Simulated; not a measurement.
# PbSe2 (CdCl2 (3R octahedral) bulk): maximally localised Wannier functions, part 3 of 4

Aim: build maximally localised Wannier functions for PbSe2 (CdCl2 (3R octahedral) bulk) from several sets of trial orbitals, and check spreads and centres, and how well the models interpolate the bands. The runs, in order: PBE, anion s p, 6×6×6; PBE, anion s p, 4×4×4; PBE, anion p, 6×6×6; PBE, all s p, disentangled, 6×6×6; PBE, cation s and anion p, disentangled, 6×6×6; r2SCAN, anion s p, 6×6×6; r2SCAN, cation s and anion p, disentangled, 6×6×6; r2SCAN, all s p, disentangled, 6×6×6 (level, trial orbitals, Wannier mesh).

Plane waves, PAW; no spin-orbit coupling unless a run is so named. Earlier steps stand in the parts before.

### 6 PBE, cation s and anion p, disentangled, 6×6×6

input.yaml reads:

```yaml
crystal:
  lattice:
    - [2.0150468107, 1.1633878186, 5.7137171184]
    - [-2.0150468107, 1.1633878186, 5.7137171184]
    - [0.0, -2.3267756372, 5.7137171184]
  atoms:
    - { symbol: Pb, position: [0.0, 0.0, 0.0] }
    - { symbol: Se, position: [0.2362761246, 0.2362761246, 0.2362761246] }
    - { symbol: Se, position: [0.7637238754, 0.7637238754, 0.7637238754] }
kpoints:
  mp_grid: { grid: [6, 6, 6] }
  band_path:
    path:
      - [[0.0, 0.0, 0.0], [0.5, 0.5, 0.5], [0.8056944625658, 0.1943055374342, 0.5]]
      - [[0.5, -0.1943055374342, 0.1943055374342], [0.5, -1.667176824453e-17, -1.667176824453e-17], [0.0, 0.0, 0.0], [0.3471527687171, -0.3471527687171, -3.386748602659e-17]]
      - [[0.6528472312829, -3.334353648906e-17, 0.3471527687171], [0.5, -3.334353648906e-17, 0.5], [0.0, 0.0, 0.0]]
    npoints: 10
hamiltonian:
  xc: pbe
scf:
  occupations: { method: fermi_dirac, width: 0.02 }
  n_extra_bands: 7
output:
  forces: false
  stress: false
  eigenvalues: true
  wannier:
    kmesh: [6, 6, 6]
    projections: [{ species: Pb, l: s, shell: 6 }, { species: Se, l: p, shell: 4 }]
    minimise: true
    write_hr: true
    conv_tol: 1.0e-08
    max_iter: 3000
    disentanglement: { window: [-1.32, 20.68], frozen_window: [1.68, 9.48] }
```

Command:

```console
dft run input.yaml --threads 4 --pin off --max-ram 3686MiB --backend cpu --events-out ev --progress --plain --runs-dir out
```

The log of the run:

```text
Warning: RAYON_NUM_THREADS=4 ignored (pool sized by the plan → 4); use --threads N
basis.fft_grid_basis auto: the FFT boxes are laid along the combinations [[1, 0, -1], [0, 1, -1], [0, 0, 1]] of the cell's own vectors, 4.030, 4.030 and 6.169 Å long. The dense box has 27×27×45 points. Along the cell's own vectors, as sized, it would have 45×45×45, 2.78 times as many. Of the 12 symmetry operations that the crystal satisfies within crystal.symmetry.tolerance (time reversal apart; of a slab, those that keep its plane) the dense box along the cell's own vectors carries 12, and the one as laid loses 8 of those. basis.fft_grid_basis: typed keeps the cell's own vectors: state it where this run's energies or levels are differenced outside the engine with another run's, or held beside a run that keeps those vectors.
scf.n_extra_bands = 7 over 23 filled bands (N_el = 46.0): the run solves 30 bands
[... 9 set-up lines as earlier in the session ...]
Crystal: 3 atoms, lattice volume = 80.367 Å³
Basis set: ecut = 420 eV, 1585 PW (Γ), FFT grids on a1−a3, a2−a3, a3
Bands: 30, of which v1, the nominal top of the filled ones, is band 23 counted from 1 (22 counted from 0)
[... 2 set-up lines as earlier in the session ...]
k-points: 32 of 216
[... 8 set-up lines as earlier in the session ...]
SCF iter   1: F=—  HF=-22844.669373 eV  |F-HF|=—  |Δ(HF+E_count)|=         —  Δρ=1.70e-3  dr2=3.30e-3  ethr=1.77e-3  ⟨swp⟩=7.0  Hψ=4312  notcnv=0
preconditioner: auto → LDOS  [insulator: Δε(μ)=0.057 eV  Ē_g=15.210 eV  σ=0.020 eV  W_gap=0.60  n_scr=22 (ndim 8)  ℏωp=21.1 eV  f_vac=0.044  D(μ)=2.16/eV (n_scr^D=16)  ε∞_Penn≈2.9  β→1.0]
SCF iter   2: F=—  HF=-22844.668514 eV  |F-HF|=—  |Δ(HF+E_count)|=   8.59e-4  Δρ=7.09e-4  dr2=4.76e-4  ethr=7.18e-6  ⟨swp⟩=2.5  Hψ=2059  notcnv=0  defer=76
SCF iter   3: F=—  HF=-22844.668323 eV  |F-HF|=—  |Δ(HF+E_count)|=   1.91e-4  Δρ=2.38e-4  dr2=4.74e-5  ethr=1.04e-6  ⟨swp⟩=2.0  Hψ=1763  notcnv=0  defer=76
SCF iter   4: F=—  HF=-22844.668301 eV  |F-HF|=—  |Δ(HF+E_count)|=   2.21e-5  Δρ=6.46e-5  dr2=2.45e-6  ethr=1.03e-7  ⟨swp⟩=2.0  Hψ=1621  notcnv=0  defer=76
SCF iter   5: F=—  HF=-22844.668301 eV  |F-HF|=—  |Δ(HF+E_count)|=   6.03e-8  Δρ=1.10e-5  dr2=1.39e-7  ethr=5.32e-9  ⟨swp⟩=2.0  Hψ=1272  notcnv=0  defer=76
SCF iter   6: F=-22844.668301 eV  HF=-22844.668301 eV  |F-HF|=4.36e-9  |Δ(HF+E_count)|=   6.24e-9  Δρ=2.22e-6  dr2=4.51e-9  ethr=2.17e-10  ⟨swp⟩=7.8  Hψ=3626  notcnv=0
SCF 1 converged in 6 iterations: F = -22844.668301 eV  dr2 = 4.51e-9
NSCF: frozen V_eff on 73 k-points
NSCF: frozen V_eff on 35 k-points
the Wannier pass solved 35 of the 216 points of its mesh, and has the states at the others by symmetry: states obtained by the crystal's operations at points that were solved too leave a residual of 2.79e-13 eV (read by the count's bands and the next), within 8.33e-6 eV
NSCF: frozen V_eff on 35 k-points
the Wannier pass solved 35 of the 216 points of its mesh, and has the states at the others by symmetry: states obtained by the crystal's operations at points that were solved too leave a residual of 5.87e-13 eV (read by the count's bands and the next), within 8.33e-6 eV
NSCF: frozen V_eff on 35 k-points
the Wannier pass solved 35 of the 216 points of its mesh, and has the states at the others by symmetry: states obtained by the crystal's operations at points that were solved too leave a residual of 4.38e-13 eV (read by the count's bands and the next), within 8.33e-6 eV
SCF converged after 6 iterations
Free energy (F): -22844.668301 eV
Harris-Foulkes:  -22844.668301 eV  (|F-HF|=4.36e-9)
Internal energy: -22844.665326 eV  (E = F + TS)
E sigma→0 (E₀):  -22844.666813 eV
Entropy (-TS):   -0.002975 eV (-0.992 meV/atom)
Fermi energy:    8.426758 eV
--- Per-component energies (eV) ---
  E_band       = -805.734851
  E_kinetic    = 525.768151
  E_local      = -5905.484289  (includes V_loc(G=0)·N_el)
  E_nonlocal   = -839.355198
  E_hartree    = 2821.752647
  E_xc         = -427.240185
  E_vxc        = -326.508397  (∫ρ·V_xc dr)
  E_paw        = -14232.355284  (= ΣΔE_a)
  E_vpaw       = 96.341637  (= ΣTr[D̂ρ^β])
  E_aug_tail   = -0.001063  (compensation charges beyond the density's cutoff)
  E_ewald      = -4787.750104
  E_smearing   = -0.002975  (= −TS)
  E_closure    = 0.000000  (closes the sum)
  Σ components = -22844.668301   (vs F -22844.668301, Δ=0.00e0)
--- Band table (eV; the first three rows and the last of 32) ---
  k-point 0: bands = ["-38.7477", "-38.7472", "-38.7430", "-38.7430", "-38.7415", "-38.7415", "-38.7254", "-38.7254", "-38.7252", "-38.7252", "-8.1457", "-8.1457", "-8.1021", "-8.0696", "-8.0696", "-5.3847", "-3.4282", "1.1177", "7.5747", "7.5747", "7.7450", "7.7699", "7.7699", "8.1277", "11.3697", "12.4205", "12.4205", "16.2665", "16.5219", "16.5219"]
  k-point 1: bands = ["-38.7476", "-38.7472", "-38.7430", "-38.7429", "-38.7415", "-38.7414", "-38.7254", "-38.7254", "-38.7252", "-38.7251", "-8.1804", "-8.1313", "-8.0916", "-8.0790", "-8.0671", "-5.1404", "-3.3291", "1.1636", "5.7230", "6.3123", "7.2143", "7.5861", "8.3372", "9.3342", "11.9313", "12.4755", "12.9761", "15.9700", "17.0090", "17.0857"]
  k-point 2: bands = ["-38.7475", "-38.7472", "-38.7431", "-38.7428", "-38.7417", "-38.7414", "-38.7255", "-38.7253", "-38.7252", "-38.7249", "-8.2583", "-8.1160", "-8.1036", "-8.0563", "-8.0482", "-4.4613", "-3.2458", "0.9212", "4.7429", "5.1735", "6.6663", "7.2238", "7.3568", "9.2888", "12.2608", "13.7511", "13.8741", "15.4474", "17.1620", "18.3400"]
  k-point 31: bands = ["-38.7477", "-38.7472", "-38.7429", "-38.7429", "-38.7416", "-38.7416", "-38.7254", "-38.7254", "-38.7252", "-38.7252", "-8.1452", "-8.1452", "-8.1008", "-8.0694", "-8.0694", "-4.7595", "-4.4314", "2.0385", "5.9970", "7.1307", "7.1307", "8.2120", "8.2120", "10.2902", "11.1707", "12.7558", "12.7558", "14.8531", "17.1407", "17.1407"]
Wannier search: line search 1 of at most 3000: gauge-dependent spread (as the search counts it) 0.7469299 Å², largest recent change 3.9e-1 Å² and fall left 2.4e-4 Å² against conv_tol 1.0e-8 Å², 0 stops escaped
```

Wall time 13 s (4 threads of Arm Neoverse V1, shared host); peak memory 0.59 GiB.

The windows are typed on the program's own energy scale, on which the last band filled by count tops at 8.70 eV (the bands overlap, so it is not filled everywhere).

The head of wannier.spreads.toml:

```toml
omega_i_ang2 = 18.26353757732692
omega_d_ang2 = 0.021833574624230016
omega_od_ang2 = 0.6209209465687857
omega_total_ang2 = 18.906292098519938
least_projectability = 0.47180885200740824
b_vectors_match_mmn = true
n_iter = 24
converged = true
rejected_fitted_steps = 0
dis_converged = true
dis_n_iter = 126
dis_n_moved = 0
dis_level_miss = 0.004404181655264728
```

The functions (centres in Å, on-site energies from the highest level of the last filled band):

| n | x | y | z | spread (Å²) | on-site (eV) | nearest atoms | distance (Å) |
| --- | --- | --- | --- | --- | --- | --- | --- |
| 1 | 0.000 | 0.000 | 0.000 | 2.879 | -4.858 | Pb1 | 0.00 |
| 2 | 0.128 | 0.074 | 4.222 | 2.671 | -2.351 | Se2 | 0.23 |
| 3 | -0.128 | 0.074 | 4.222 | 2.671 | -2.351 | Se2 | 0.23 |
| 4 | 0.000 | -0.148 | 4.222 | 2.671 | -2.351 | Se2 | 0.23 |
| 5 | 0.128 | -0.074 | 12.919 | 2.671 | -2.351 | Se3 | 0.23 |
| 6 | -0.128 | -0.074 | 12.919 | 2.671 | -2.351 | Se3 | 0.23 |
| 7 | 0.000 | 0.148 | 12.919 | 2.671 | -2.351 | Se3 | 0.23 |

The largest hoppings ⟨m, 0|H|n, R⟩, one of each Hermitian pair (signs follow the phases of the functions):

| m | n | R | distance (Å) | t (eV) |
| --- | --- | --- | --- | --- |
| 7 | 1 | 1 1 0 | 2.64 | -1.564 |
| 6 | 1 | 0 1 1 | 2.64 | 1.564 |
| 5 | 1 | 1 0 1 | 2.64 | 1.564 |
| 2 | 1 | 1 0 0 | 2.64 | -1.564 |
| 3 | 1 | 0 1 0 | 2.64 | 1.564 |
| 4 | 1 | 0 0 1 | 2.64 | 1.564 |
| 5 | 3 | 1 -1 1 | 5.28 | 0.455 |
| 7 | 4 | 1 1 -1 | 5.28 | -0.455 |

Interpolated bands at the corners of the path, eV from the highest level of the last filled band:

| point | e1 | e2 | e3 | e4 | e5 | e6 | e7 |
| --- | --- | --- | --- | --- | --- | --- | --- |
| Γ | -7.51 | -1.12 | -1.12 | -0.95 | -0.93 | -0.93 | -0.57 |
| T | -6.66 | -2.70 | -1.56 | -1.56 | -0.48 | -0.48 | 1.64 |
| H_2 | -8.49 | -4.47 | -3.58 | -3.23 | -1.37 | -1.25 | 0.49 |
| H_0 | -8.49 | -4.47 | -3.58 | -3.23 | -1.37 | -1.25 | 0.49 |
| L | -8.10 | -4.33 | -3.15 | -2.42 | -2.26 | -1.64 | 0.47 |
| Γ | -7.51 | -1.12 | -1.12 | -0.95 | -0.93 | -0.93 | -0.57 |
| S_0 | -8.47 | -4.26 | -4.10 | -2.86 | -1.95 | -0.91 | 0.52 |
| S_2 | -8.47 | -4.26 | -4.10 | -2.86 | -1.95 | -0.91 | 0.52 |
| F | -8.46 | -4.96 | -2.97 | -1.89 | -1.50 | -0.36 | -0.10 |
| Γ | -7.51 | -1.12 | -1.12 | -0.95 | -0.93 | -0.93 | -0.57 |

Along the path each interpolated band stays within 0.08, 0.02, 0.02, 0.02, 0.02, 0.02, 0.05 eV of the nearest computed level, from the lowest band up; bands outside the frozen window needn't match, and between the mesh's points a coarse mesh lets the others stray too.

### 7 r2SCAN, anion s p, 6×6×6

Changes to input.yaml since step 6:

```diff
@@ -18,6 +18,6 @@
 hamiltonian:
-  xc: pbe
+  xc: r2scan
 scf:
   occupations: { method: fermi_dirac, width: 0.02 }
-  n_extra_bands: 7
+  n_extra_bands: 6
 output:
@@ -28,3 +28,3 @@
     kmesh: [6, 6, 6]
-    projections: [{ species: Pb, l: s, shell: 6 }, { species: Se, l: p, shell: 4 }]
+    projections: [{ species: Se, l: s, shell: 4 }, { species: Se, l: p, shell: 4 }]
     minimise: true
@@ -33,2 +33,5 @@
     max_iter: 3000
-    disentanglement: { window: [-1.32, 20.68], frozen_window: [1.68, 9.48] }
+  write_density: true
+  write_potential: true
+  elf: true
+  volumetric_format: npy
```

Command:

```console
dft run input.yaml --threads 4 --pin off --max-ram 3686MiB --backend cpu --events-out ev --progress --plain --runs-dir out
```

The log of the run (excerpt; [...] marks lines left out):

```text
Warning: RAYON_NUM_THREADS=4 ignored (pool sized by the plan → 4); use --threads N
[...]
scf.n_extra_bands = 6 over 23 filled bands (N_el = 46.0): the run solves 29 bands
[...]
[... 1 set-up line as earlier in the session ...]
Pseudopotential: Pb, paw, valence charge 14, recommended cutoff 500 eV (meta_gga), Pb.paw
Pseudopotential: Se, paw, valence charge 16, recommended cutoff 500 eV (meta_gga), Se.paw
Functional definition: r2SCAN
[...]
Crystal: 3 atoms, lattice volume = 80.367 Å³
[...]
WARN: eigensolver did not converge in 2 slots of this pass, the one above among them; of largest residual over every band (k=34): 1 band(s) unlocked (lowest unlocked band 28, counted from 0; max residual 6.86e-6 eV among the unlocked bands, 6.86e-6 eV over every band); of lowest unlocked [...]
the Wannier pass solved 35 of the 216 points of its mesh, and has the states at the others by symmetry: states obtained by the crystal's operations at points that were solved too leave a residual of 3.06e-13 eV (read by the count's bands and the next), within 8.33e-6 eV
SCF converged after 6 iterations
Free energy (F): -22877.444239 eV
[...]
E sigma→0 (E₀):  -22877.443704 eV
Entropy (-TS):   -0.001070 eV (-0.357 meV/atom)
Fermi energy:    8.189174 eV
[...]
--- Band table (eV; the first three rows and the last of 32) ---
[...]
Wannier search: line search 1 of at most 3000: gauge-dependent spread (as the search counts it) 4.5652463 Å², largest recent change 5.9e-1 Å² and fall left 9.2e-3 Å² against conv_tol 1.0e-8 Å², 0 stops escaped
```

It took 13 s on 4 threads of Arm Neoverse V1, shared host; peak memory 0.7 GiB.

The eigensolver's warning concerns residuals under 0.0001 eV, too small to move the results.

wannier.win names the bands that the functions span: 16-17, combinations of 18-24 (counted from 1; 23 are filled by count, though the bands overlap). Combinations are drawn from entangled bands, so such a model needn't follow any one band.

The head of wannier.spreads.toml:

```toml
omega_i_ang2 = 13.964671362443937
omega_d_ang2 = 0.01043127850393978
omega_od_ang2 = 1.9323552074851131
omega_total_ang2 = 15.90745784843299
least_projectability = 0.8451419650629716
b_vectors_match_mmn = true
n_iter = 28
converged = true
rejected_fitted_steps = 0
```

The functions (centres in Å, on-site energies from the highest level of the last filled band):

| n | x | y | z | spread (Å²) | on-site (eV) | nearest atoms | distance (Å) |
| --- | --- | --- | --- | --- | --- | --- | --- |
| 1 | 0.000 | 0.000 | 3.633 | 1.997 | -5.406 | Se2 | 0.42 |
| 2 | 0.000 | 0.000 | 13.508 | 1.997 | -5.406 | Se3 | 0.42 |
| 3 | -0.523 | 0.302 | 4.415 | 1.986 | -5.023 | Se2 | 0.71 |
| 4 | 0.523 | 0.302 | 4.415 | 1.986 | -5.023 | Se2 | 0.71 |
| 5 | 0.000 | -0.604 | 4.415 | 1.986 | -5.023 | Se2 | 0.71 |
| 6 | 0.523 | -0.302 | 12.726 | 1.986 | -5.023 | Se3 | 0.71 |
| 7 | -0.523 | -0.302 | 12.726 | 1.986 | -5.023 | Se3 | 0.71 |
| 8 | 0.000 | 0.604 | 12.726 | 1.986 | -5.023 | Se3 | 0.71 |

Along the path each interpolated band stays within 0.03, 0.04, 2.83, 0.79, 0.70, 0.94, 0.87, 0.58 eV of the nearest computed level, from the lowest band up.

Misses of an eV or more mean that the model does not follow those bands.

### 8 r2SCAN, cation s and anion p, disentangled, 6×6×6

Changes to input.yaml since step 7:

```diff
@@ -21,3 +21,3 @@
   occupations: { method: fermi_dirac, width: 0.02 }
-  n_extra_bands: 6
+  n_extra_bands: 7
 output:
@@ -28,3 +28,3 @@
     kmesh: [6, 6, 6]
-    projections: [{ species: Se, l: s, shell: 4 }, { species: Se, l: p, shell: 4 }]
+    projections: [{ species: Pb, l: s, shell: 6 }, { species: Se, l: p, shell: 4 }]
     minimise: true
@@ -33,5 +33,2 @@
     max_iter: 3000
-  write_density: true
-  write_potential: true
-  elf: true
-  volumetric_format: npy
+    disentanglement: { window: [-1.57, 20.43], frozen_window: [1.43, 9.23] }
```

Command:

```console
dft run input.yaml --threads 4 --pin off --max-ram 3686MiB --backend cpu --events-out ev --progress --plain --runs-dir out
```

The log of the run (excerpt; [...] marks lines left out):

```text
Warning: RAYON_NUM_THREADS=4 ignored (pool sized by the plan → 4); use --threads N
[...]
scf.n_extra_bands = 7 over 23 filled bands (N_el = 46.0): the run solves 30 bands
[...]
[... 4 set-up lines as earlier in the session ...]
[...]
Crystal: 3 atoms, lattice volume = 80.367 Å³
[...]
SCF converged after 6 iterations
Free energy (F): -22877.444239 eV
[...]
E sigma→0 (E₀):  -22877.443704 eV
Entropy (-TS):   -0.001070 eV (-0.357 meV/atom)
Fermi energy:    8.189173 eV
[...]
--- Band table (eV; the first three rows and the last of 32) ---
[...]
Wannier search: line search 1 of at most 3000: gauge-dependent spread (as the search counts it) 0.6741153 Å², largest recent change 3.7e-1 Å² and fall left 2.1e-4 Å² against conv_tol 1.0e-8 Å², 0 stops escaped
```

Wall time 22 s (4 threads of Arm Neoverse V1, shared host); peak memory 0.77 GiB.

The windows are typed on the program's own energy scale, on which the last band filled by count tops at 8.45 eV (the bands overlap, so it is not filled everywhere).

The head of wannier.spreads.toml:

```toml
omega_i_ang2 = 17.76574907213699
omega_d_ang2 = 0.0194800114647498
omega_od_ang2 = 0.5625431930739193
omega_total_ang2 = 18.34777227667566
least_projectability = 0.4721819017672294
b_vectors_match_mmn = true
n_iter = 25
converged = true
rejected_fitted_steps = 0
dis_converged = true
dis_n_iter = 118
dis_n_moved = 0
dis_level_miss = 0.004391588043639025
```

The functions (centres in Å, on-site energies from the highest level of the last filled band):

| n | x | y | z | spread (Å²) | on-site (eV) | nearest atoms | distance (Å) |
| --- | --- | --- | --- | --- | --- | --- | --- |
| 1 | 0.000 | 0.000 | 0.000 | 2.840 | -4.828 | Pb1 | 0.00 |
| 2 | 0.122 | 0.071 | 4.218 | 2.585 | -2.410 | Se2 | 0.22 |
| 3 | -0.122 | 0.071 | 4.218 | 2.585 | -2.410 | Se2 | 0.22 |
| 4 | 0.000 | -0.141 | 4.218 | 2.585 | -2.410 | Se2 | 0.22 |
| 5 | 0.122 | -0.071 | 12.923 | 2.585 | -2.410 | Se3 | 0.22 |
| 6 | -0.122 | -0.071 | 12.923 | 2.585 | -2.410 | Se3 | 0.22 |
| 7 | 0.000 | 0.141 | 12.923 | 2.585 | -2.410 | Se3 | 0.22 |

Along the path each interpolated band stays within 0.07, 0.02, 0.02, 0.02, 0.02, 0.02, 0.06 eV of the nearest computed level, from the lowest band up; bands outside the frozen window needn't match, and between the mesh's points a coarse mesh lets the others stray too.

### 9 r2SCAN, all s p, disentangled, 6×6×6

Changes to input.yaml since step 8:

```diff
@@ -21,3 +21,3 @@
   occupations: { method: fermi_dirac, width: 0.02 }
-  n_extra_bands: 7
+  n_extra_bands: 12
 output:
@@ -28,3 +28,7 @@
     kmesh: [6, 6, 6]
-    projections: [{ species: Pb, l: s, shell: 6 }, { species: Se, l: p, shell: 4 }]
+    projections:
+      - { species: Se, l: s, shell: 4 }
+      - { species: Se, l: p, shell: 4 }
+      - { species: Pb, l: s, shell: 6 }
+      - { species: Pb, l: p, shell: 6 }
     minimise: true
@@ -33,2 +37,6 @@
     max_iter: 3000
-    disentanglement: { window: [-1.57, 20.43], frozen_window: [1.43, 9.23] }
+    disentanglement: { window: [-17.57, 24.43], frozen_window: [0.43, 9.93] }
+  write_density: true
+  write_potential: true
+  elf: true
+  volumetric_format: npy
```

Command:

```console
dft run input.yaml --threads 4 --pin off --max-ram 3686MiB --backend cpu --events-out ev --progress --plain --runs-dir out
```

The log of the run (excerpt; [...] marks lines left out):

```text
Warning: RAYON_NUM_THREADS=4 ignored (pool sized by the plan → 4); use --threads N
[...]
scf.n_extra_bands = 12 over 23 filled bands (N_el = 46.0): the run solves 35 bands
[...]
[... 4 set-up lines as earlier in the session ...]
[...]
Crystal: 3 atoms, lattice volume = 80.367 Å³
[...]
SCF converged after 6 iterations
Free energy (F): -22877.444239 eV
[...]
E sigma→0 (E₀):  -22877.443704 eV
Entropy (-TS):   -0.001070 eV (-0.357 meV/atom)
Fermi energy:    8.189163 eV
[...]
--- Band table (eV; the first three rows and the last of 32) ---
[...]
Wannier search: line search 1 of at most 3000: gauge-dependent spread (as the search counts it) 7.1354493 Å², largest recent change 1.8e0 Å² and fall left 4.5e-3 Å² against conv_tol 1.0e-8 Å², 0 stops escaped
```

Wall time 20 s (4 threads of Arm Neoverse V1, shared host); peak memory 0.8 GiB.

The windows are typed on the program's own energy scale, on which the last band filled by count tops at 8.45 eV (the bands overlap, so it is not filled everywhere).

The head of wannier.spreads.toml:

```toml
omega_i_ang2 = 15.251810015045265
omega_d_ang2 = 0.007485270760484315
omega_od_ang2 = 3.283514241255484
omega_total_ang2 = 18.542809527061234
least_projectability = 0.860578895875847
b_vectors_match_mmn = true
n_iter = 47
converged = true
rejected_fitted_steps = 1
dis_converged = true
dis_n_iter = 196
dis_n_moved = 0
dis_level_miss = 0.0018117519241070907
```

The functions (centres in Å, on-site energies from the highest level of the last filled band):

| n | x | y | z | spread (Å²) | on-site (eV) | nearest atoms | distance (Å) |
| --- | --- | --- | --- | --- | --- | --- | --- |
| 1 | 0.000 | 0.000 | 4.582 | 1.344 | -3.993 | Se2 | 0.53 |
| 2 | 0.000 | 0.000 | 12.559 | 1.344 | -3.990 | Se3 | 0.53 |
| 3 | -0.476 | -0.275 | 3.862 | 1.313 | -3.584 | Se2 | 0.58 |
| 4 | 0.476 | -0.275 | 3.862 | 1.313 | -3.584 | Se2 | 0.58 |
| 5 | 0.000 | 0.550 | 3.862 | 1.313 | -3.584 | Se2 | 0.58 |
| 6 | 0.476 | 0.275 | 13.279 | 1.312 | -3.595 | Se3 | 0.58 |
| 7 | -0.476 | 0.275 | 13.279 | 1.312 | -3.595 | Se3 | 0.58 |
| 8 | 0.000 | -0.550 | 13.279 | 1.312 | -3.595 | Se3 | 0.58 |
| 9 | 0.508 | 0.293 | 0.207 | 1.996 | -0.012 | Pb1 | 0.62 |
| 10 | 0.000 | 0.000 | -0.620 | 1.990 | -0.047 | Pb1 | 0.62 |
| 11 | -0.508 | 0.293 | 0.207 | 1.996 | -0.012 | Pb1 | 0.62 |
| 12 | 0.000 | -0.587 | 0.207 | 1.996 | -0.012 | Pb1 | 0.62 |

Along the path each interpolated band stays within 0.25, 0.17, 0.00, 0.01, 0.01, 0.01, 0.01, 0.02, 0.01, 0.89, 0.74, 0.74 eV of the nearest computed level, from the lowest band up; bands outside the frozen window needn't match, and between the mesh's points a coarse mesh lets the others stray too.

### 10 All runs side by side

| run | functions | total spread (Å²) | invariant part (Å²) | mean spread (Å²) | largest miss of a band (eV) | time |
| --- | --- | --- | --- | --- | --- | --- |
| PBE, anion s p, 6×6×6 | 8 | 16.463 | 14.498 | 2.058 | 2.81 | 7 s |
| PBE, anion s p, 4×4×4 | 8 | 15.119 | 13.037 | 1.890 | 2.52 | 4.3 s |
| PBE, anion p, 6×6×6 | 6 | 20.453 | 19.979 | 3.409 | 0.04 | 6.4 s |
| PBE, all s p, disentangled, 6×6×6 | 12 | 18.511 | 15.197 | 1.543 | 0.76 | 12 s |
| PBE, cation s and anion p, disentangled, 6×6×6 | 7 | 18.906 | 18.264 | 2.701 | 0.08 | 13 s |
| r2SCAN, anion s p, 6×6×6 | 8 | 15.907 | 13.965 | 1.988 | 2.83 | 13 s |
| r2SCAN, cation s and anion p, disentangled, 6×6×6 | 7 | 18.348 | 17.766 | 2.621 | 0.07 | 22 s |
| r2SCAN, all s p, disentangled, 6×6×6 | 12 | 18.543 | 15.252 | 1.545 | 0.89 | 20 s |

[end of part 3 of 4]
